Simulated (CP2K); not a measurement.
**CH6AlNO2 (SMILES N[CH2][Al]([OH])[OH]): a first try and a second**

Wanted: energy and forces of CH6AlNO2, GFN2-xTB.

The calculation is run with CP2K 2026.2.

### 1 The system as given

CH6AlNO2 has 11 atoms, charge 0, and is taken as a singlet. As SMILES, `N[CH2][Al]([OH])[OH]`. Geometry: a GFN2-xTB relaxation, a rough one for these elements and not checked as a minimum. This is one conformer, not always the lowest.

Bond lengths: N1–C2 1.457 Å, C2–Al3 2.019 Å, Al3–O4 1.646 Å, Al3–O5 1.646 Å, N1–H6 1.013 Å, N1–H7 1.016 Å, C2–H8 1.101 Å, C2–H9 1.094 Å, O4–H10 0.945 Å, O5–H11 0.945 Å. Some angles: N1–C2–Al3 107.7°, C2–Al3–O4 115.6°, C2–Al3–O5 119.1°, O4–Al3–O5 125.3°, N1–C2–H8 114.0°, N1–C2–H9 107.7°, Al3–C2–H8 112.2°, Al3–C2–H9 109.2°, C2–N1–H6 110.4°, C2–N1–H7 111.4°.

### 2 The input as first written

Contents of calc.inp:

```
&FORCE_EVAL
  METHOD QS
  &DFT
    CHARGE 0
    MULTIPLICITY 1
    &QS
      METHOD XTB
      EPS_DEFAULT 1.0E-10
      &XTB
        GFN_TYPE TBLITE
        &TBLITE
          METHOD GFN2
        &END TBLITE
        CHECK_ATOMIC_CHARGES F
      &END XTB
    &END QS
    &POISSON
      PERIODIC NONE
      POISSON_SOLVER ANALYTIC
    &END POISSON
    &SCF
      GUESS ATOMIC
      EPS_SCF 1.0E-07
      MAX_SCF 150
      ADDED_MOS 8
      &DIAGONALIZATION
        ALGORITHM STANDARD
      &END DIAGONALIZATION
      &MIXING
        METHOD DIRECT_P_MIXING
        ALPHA 0.4
      &END MIXING
    &END SCF
    &PRINT
      &MOMENTS
        PERIODIC F
        REFERENCE COM
        MAX_MOMENT 1
      &END MOMENTS
      &MO ON
        ENERGIES T
        OCCUPATION_NUMBERS T
        NDIGITS 6
        &EACH
          QS_SCF 0
        &END EACH
        ADD_LAST NUMERIC
      &END MO
      &HIRSHFELD OFF
      &END HIRSHFELD
    &END PRINT
  &END DFT
  &SUBSYS
    &CELL
      ABC [angstrom] 16.1 17.5 15
      PERIODIC NONE
    &END CELL
    &COORD
      N      7.417570    10.901195     8.337650
      C      6.927950     9.551585     8.088770
      Al     8.324580     8.581325     7.000220
      O      8.137620     6.949075     6.896310
      O      9.544140     9.445595     6.310330
      H      8.209850    10.878835     8.968650
      H      6.697720    11.486415     8.752310
      H      6.653330     8.999545     9.000710
      H      6.007180     9.634025     7.503110
      H      8.123830     6.013585     6.761560
      H     10.092820    10.148945     5.999290
    &END COORD
  &END SUBSYS
  &PRINT
    &FORCES ON
    &END FORCES
  &END PRINT
&END FORCE_EVAL
&GLOBAL
  PROJECT_NAME calc
  RUN_TYPE ENERGY_FORCE
  PRINT_LEVEL MEDIUM
&END GLOBAL
```

Started as:

```sh
OMP_NUM_THREADS=1 cp2k.psmp calc.inp > calc.out
```

What it wrote:

```text
Possible matches for unknown keyword

 GUESS

   subsection GCE in section %__ROOT__%FORCE_EVAL%DFT%SCF score:  107
   subsection GCE in section %__ROOT__%FORCE_EVAL%DFT%XAS%SCF score:  107
   keyword SCF_GUESS in section %__ROOT__%FORCE_EVAL%DFT%SCF score:  106
   enum EHT in section %__ROOT__%FORCE_EVAL%DFT%SCF for keyword SCF_GUESS score:  106
   subsection SMEAR in section %__ROOT__%FORCE_EVAL%DFT%SCF score:  106

 *******************************************************************************
 *   ___                                                                       *
 *  /   \                                                                      *
 * [ABORT]                                                                     *
 *  \___/              found an unknown keyword GUESS in section SCF           *
 *    |                                                                        *
 *  O/|                                                                        *
 * /| |                                                                        *
 * / \                                               input/input_parsing.F:253 *
 *******************************************************************************

 ===== Routine Calling Stack =====

            5 section_vals_parse
            4 section_vals_parse
            3 section_vals_parse
            2 section_vals_parse
            1 read_input
```

Run time: 0.84 s. Hardware: 1 thread of Intel Xeon 6975P-C (Granite Rapids), shared host; peak memory 0.16 GiB.

### 3 What went wrong

The input was rejected.

The telling line is `\___/              found an unknown keyword GUESS in section SCF`. The fault: the input text is malformed or holds a word that the program doesn't know.

### 4 Second attempt

Contents of run.inp:

```
&GLOBAL
 PROJECT_NAME run
 RUN_TYPE ENERGY_FORCE
 PRINT_LEVEL MEDIUM
&END

&FORCE_EVAL
 METHOD QUICKSTEP
 &DFT
  CHARGE 0
  MULTIPLICITY 1
  # Quickstep
  &QS
   METHOD XTB
   EPS_DEFAULT 1.0E-10
   &XTB
    GFN_TYPE TBLITE
    &TBLITE
     METHOD GFN2
    &END
    CHECK_ATOMIC_CHARGES F
   &END
  &END
  &POISSON
   PERIODIC NONE
   POISSON_SOLVER ANALYTIC
  &END
  &SCF
   SCF_GUESS ATOMIC
   EPS_SCF 1.0E-07
   MAX_SCF 150
   ADDED_MOS 8
   &DIAGONALIZATION
    ALGORITHM STANDARD
   &END
   &MIXING
    METHOD DIRECT_P_MIXING
    ALPHA 0.4
   &END
  &END
  # extra output
  &PRINT
   &MOMENTS
    PERIODIC F
    REFERENCE COM
    MAX_MOMENT 1
   &END
   &MO ON
    ENERGIES T
    OCCUPATION_NUMBERS T
    NDIGITS 6
    &EACH
     QS_SCF 0
    &END
    ADD_LAST NUMERIC
   &END
   &HIRSHFELD OFF
   &END
  &END
 &END
 # atoms, cell and kinds
 &SUBSYS
  # vacuum box
  &CELL
   ABC [angstrom] 16.1 17.5 15
   PERIODIC NONE
  &END
  &COORD
   N      7.417570    10.901195     8.337650
   C      6.927950     9.551585     8.088770
   Al     8.324580     8.581325     7.000220
   O      8.137620     6.949075     6.896310
   O      9.544140     9.445595     6.310330
   H      8.209850    10.878835     8.968650
   H      6.697720    11.486415     8.752310
   H      6.653330     8.999545     9.000710
   H      6.007180     9.634025     7.503110
   H      8.123830     6.013585     6.761560
   H     10.092820    10.148945     5.999290
  &END
 &END
 &PRINT
  &FORCES ON
  &END
 &END
&END
```

Started as:

```sh
OMP_NUM_THREADS=1 cp2k.psmp -i run.inp > run.out 2>&1
```

What it wrote:

```text
CP2K| version string:                                       CP2K version 2026.2
[...]
 GLOBAL| Method name                                                        CP2K
[...]
 GLOBAL| Run type                                                   ENERGY_FORCE
[...]
                             - Atoms:                                         11
[...]
                             - Spherical basis functions:                     31
[...]
 Number of electrons:                                                         30
[...]
  *** SCF run converged in    18 steps ***
[...]
  Fermi energy:                                                -0.25355010561663
[...]
 TB_DIPOLE| Moment [Debye]          0.07588625       0.17336228       0.32251348
 TB_DIPOLE| Derivative [a.u.]       0.00000000       0.00000000       0.00000000
[...]
 ENERGY| Total FORCE_EVAL ( QS ) energy [hartree]            -17.416498863507059
 FORCES| Atomic forces [hartree/bohr]
 FORCES|   Atom     x               y               z               |f|
 FORCES|      1  3.84442163E-05 -8.68700326E-05 -1.23793211E-05   9.57998326E-05
 FORCES|      2  1.25947192E-04 -4.33796171E-05  4.86652468E-05   1.41819577E-04
 FORCES|      3  6.43791467E-05 -7.68086370E-05 -1.08748201E-04   1.47886485E-04
 FORCES|      4 -1.53706649E-04  1.64482817E-04  4.65257194E-05   2.29880346E-04
 FORCES|      5 -8.30826152E-05  1.38823343E-05  4.98804562E-05   9.78953526E-05
 FORCES|      6 -2.85004767E-05  1.58233486E-05 -7.02969641E-05   7.74875389E-05
 FORCES|      7 -7.13456890E-05  1.14856348E-04  5.99359588E-05   1.47900328E-04
 FORCES|      8 -2.76688487E-05 -1.08558260E-05  5.98631914E-05   6.68357376E-05
 FORCES|      9 -1.64531245E-05  8.42885334E-06 -4.96168883E-05   5.29489045E-05
 FORCES|     10  9.49192541E-05 -8.89357540E-05 -2.97352942E-05   1.33429460E-04
 FORCES|     11  5.70675945E-05 -1.06238338E-05  5.90609610E-06   5.83477348E-05
 FORCES| Sum    -1.60129885E-16 -3.34950709E-17  1.12858670E-17
 FORCES| Total atomic force                                       1.63984361E-16
[...]
```

It took 0.86 s on 1 thread of Intel Xeon 6975P-C (Granite Rapids), shared host; peak memory 0.19 GiB.

### 5 What came out

At GFN2-xTB:

```
                                 quantity         value
                             total energy  -17.41650 Eh
dipole moment (from atomic charges alone)        0.37 D
                              HOMO energy      -9.58 eV
                              LUMO energy      -6.00 eV
                            HOMO–LUMO gap       3.57 eV
                 largest force on an atom    0.012 eV/Å
```
